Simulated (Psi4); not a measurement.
# BHOF2 (difluorohydroxyborane): PBE0/cc-pVDZ-F12 (sweep point 1)

What is the vertical ionisation energy of BHOF2 (difluorohydroxyborane) at PBE0/cc-pVDZ-F12 (sweep point 1)? 

The results are computed with Psi4 1.11.

## Step 1: The structure to begin with

BHOF2 has 5 atoms, charge 0, and is taken as a singlet. As SMILES, `OB(F)F`. Geometry: relaxed at PBE0-D4/def2-TZVP.

Bond lengths: O1–B2 1.345 Å, B2–F3 1.317 Å, B2–F4 1.327 Å, O1–H5 0.960 Å. Angles: O1–B2–F3 119.5°, O1–B2–F4 122.2°, F3–B2–F4 118.3°, B2–O1–H5 113.5°.

## Step 2: A single-point energy at PBE0/cc-pVDZ-F12 (sweep point 1)

Contents of input.in:

```
memory 1600 MB

molecule molecule1 {
  0 1
  O      0.038630     1.000750     0.174310
  B      0.105760    -0.342460     0.137210
  F      0.731030    -0.986880     1.100700
  F     -0.439530    -1.051930    -0.843330
  H     -0.435890     1.380520    -0.568880
  units angstrom
  symmetry c1
}

set {
  basis cc-pVDZ-F12
  puream true
  scf_type pk
  dft_radial_points 99
  dft_spherical_points 590
}

E, wfn = energy("pbe0", return_wfn=True)
```

Command:

```
$ psi4 input.in input.out -n 1
```

input.out:

```text
[...]
  Running in c1 symmetry.
[...]
  Nuclear repulsion =  112.725598717264262
[...]
  Multiplicity = 1
[...]
  Nalpha       = 16
  Nbeta        = 16
[...]
    Number of basis functions: 129
[...]
   @RKS iter   1:  -300.15880394072542   -5.03571e-01   6.17387e-03 DIIS/ADIIS
[...]
   @RKS iter   8:  -300.35648847466780   -2.37912e-08   9.86502e-07 DIIS
[...]
    Orbital Energies [Eh]
    ---------------------
    Doubly Occupied:
       1A    -24.794629     2A    -24.790088     3A    -19.255153
       4A     -6.909311     5A     -1.280378     6A     -1.251436
       7A     -1.093221     8A     -0.630910     9A     -0.593882
      10A     -0.561006    11A     -0.523248    12A     -0.486811
      13A     -0.462370    14A     -0.449248    15A     -0.417625
      16A     -0.396349
[...]
  @RKS Final Energy:  -300.35648847466780
   => Energetics <=
    Nuclear Repulsion Energy =            112.7255987172642619
    One-Electron Energy =                -640.1357863388681153
    Two-Electron Energy =                 252.6448655784456605
    DFT Exchange-Correlation Energy =     -25.5911664315095813
    Empirical Dispersion Energy =           0.0000000000000000
    VV10 Nonlocal Energy =                  0.0000000000000000
    Total Energy =                       -300.3564884746677990
[...]
 Multipole Moments:
 ------------------------------------------------------------------------------------
     Multipole            Electronic (a.u.)      Nuclear  (a.u.)        Total (a.u.)
 ------------------------------------------------------------------------------------
 L = 1.  Multiply by 2.5417464519 to convert [e a0] to [Debye]
 Dipole X            :          0.2545175           -0.5864318           -0.3319143
 Dipole Y            :         -2.3204507            2.8269837            0.5065331
 Dipole Z            :          0.1651358           -0.6583888           -0.4932530
 Magnitude           :                                                    0.7810514
[...]
```

It took 23 s on 1 thread of Intel Xeon at 2.70GHz, shared host; peak memory 0.87 GiB.

## Step 3: The doublet cation, same level

Contents of calc.dat:

```
memory 1.6 GB

molecule {
  1 2
  O      0.038630     1.000750     0.174310
  B      0.105760    -0.342460     0.137210
  F      0.731030    -0.986880     1.100700
  F     -0.439530    -1.051930    -0.843330
  H     -0.435890     1.380520    -0.568880
  symmetry c1
}

set basis cc-pVDZ-F12
set reference uks
set puream true
set scf_type pk
set dft_radial_points 99
set dft_spherical_points 590
set maxiter 100

E, wfn = energy('pbe0', return_wfn=True)
```

Command:

```
$ psi4 calc.dat calc.out -n 1
```

calc.out:

```text
[...]
  Running in c1 symmetry.
[...]
  Nuclear repulsion =  112.725598717264262
[...]
  Multiplicity = 2
[...]
  Nalpha       = 16
  Nbeta        = 15
[...]
    Number of basis functions: 129
[...]
   @UKS iter   1:  -299.69868178419676   -4.34491e-02   4.69900e-03 DIIS/ADIIS
[...]
   @UKS iter  15:  -299.83220198552726    1.56152e-07   2.32914e-07 DIIS
[...]
   @S^2 Observed:                7.570658195E-01
[...]
    Orbital Energies [Eh]
    ---------------------
    Alpha Occupied:
       1A    -25.166960     2A    -25.083565     3A    -19.654686
       4A     -7.235870     5A     -1.621305     6A     -1.546503
       7A     -1.465804     8A     -0.969557     9A     -0.926609
      10A     -0.887795    11A     -0.838786    12A     -0.825673
      13A     -0.808513    14A     -0.766250    15A     -0.743929
      16A     -0.734346
    Alpha Virtual:
      17A     -0.239002    18A     -0.228493    19A     -0.160594
      20A     -0.115560    21A     -0.109038    22A     -0.084225
      23A     -0.065459    24A     -0.044953    25A     -0.036756
[...]
  @UKS Final Energy:  -299.83220198552726
   => Energetics <=
    Nuclear Repulsion Energy =            112.7255987172642619
    One-Electron Energy =                -629.6828156529313674
    Two-Electron Energy =                 242.3841641805033191
    DFT Exchange-Correlation Energy =     -25.2591492303634908
    Empirical Dispersion Energy =           0.0000000000000000
    VV10 Nonlocal Energy =                  0.0000000000000000
    Total Energy =                       -299.8322019855273197
[...]
 Multipole Moments:
 ------------------------------------------------------------------------------------
     Multipole            Electronic (a.u.)      Nuclear  (a.u.)        Total (a.u.)
 ------------------------------------------------------------------------------------
 L = 1.  Multiply by 2.5417464519 to convert [e a0] to [Debye]
 Dipole X            :          0.0561389           -0.5864318           -0.5302929
 Dipole Y            :         -1.5051452            2.8269837            1.3218385
 Dipole Z            :         -0.0731635           -0.6583888           -0.7315523
 Magnitude           :                                                    1.6011360
[...]
```

Wall time 47 s (1 thread of Intel Xeon at 2.70GHz, shared host); peak memory 0.88 GiB.

## Step 4: What came out

Level: PBE0/cc-pVDZ-F12 (sweep point 1).

| quantity | value |
| --- | --- |
| singlet BHOF2: total energy | -300.35649 Eh |
| singlet BHOF2: dipole moment | 1.99 D |
| singlet BHOF2: HOMO energy | -10.79 eV |
| singlet BHOF2: LUMO energy | -0.37 eV |
| singlet BHOF2: HOMO–LUMO gap | 10.42 eV |
| doublet cation: total energy | -299.83220 Eh |
| doublet cation: HOMO energy (highest over α and β) | -19.38 eV |
| doublet cation: LUMO energy (lowest over α and β) | -17.16 eV |
| doublet cation: ⟨S²⟩ | 0.757 |
| vertical ionisation energy (to the doublet cation) | 14.267 eV |

**Reading.** The vertical ionisation energy comes to 14.27 eV (329 kcal/mol). The negative HOMO energy of the first species, 10.79 eV, lies 3.48 eV below that difference.
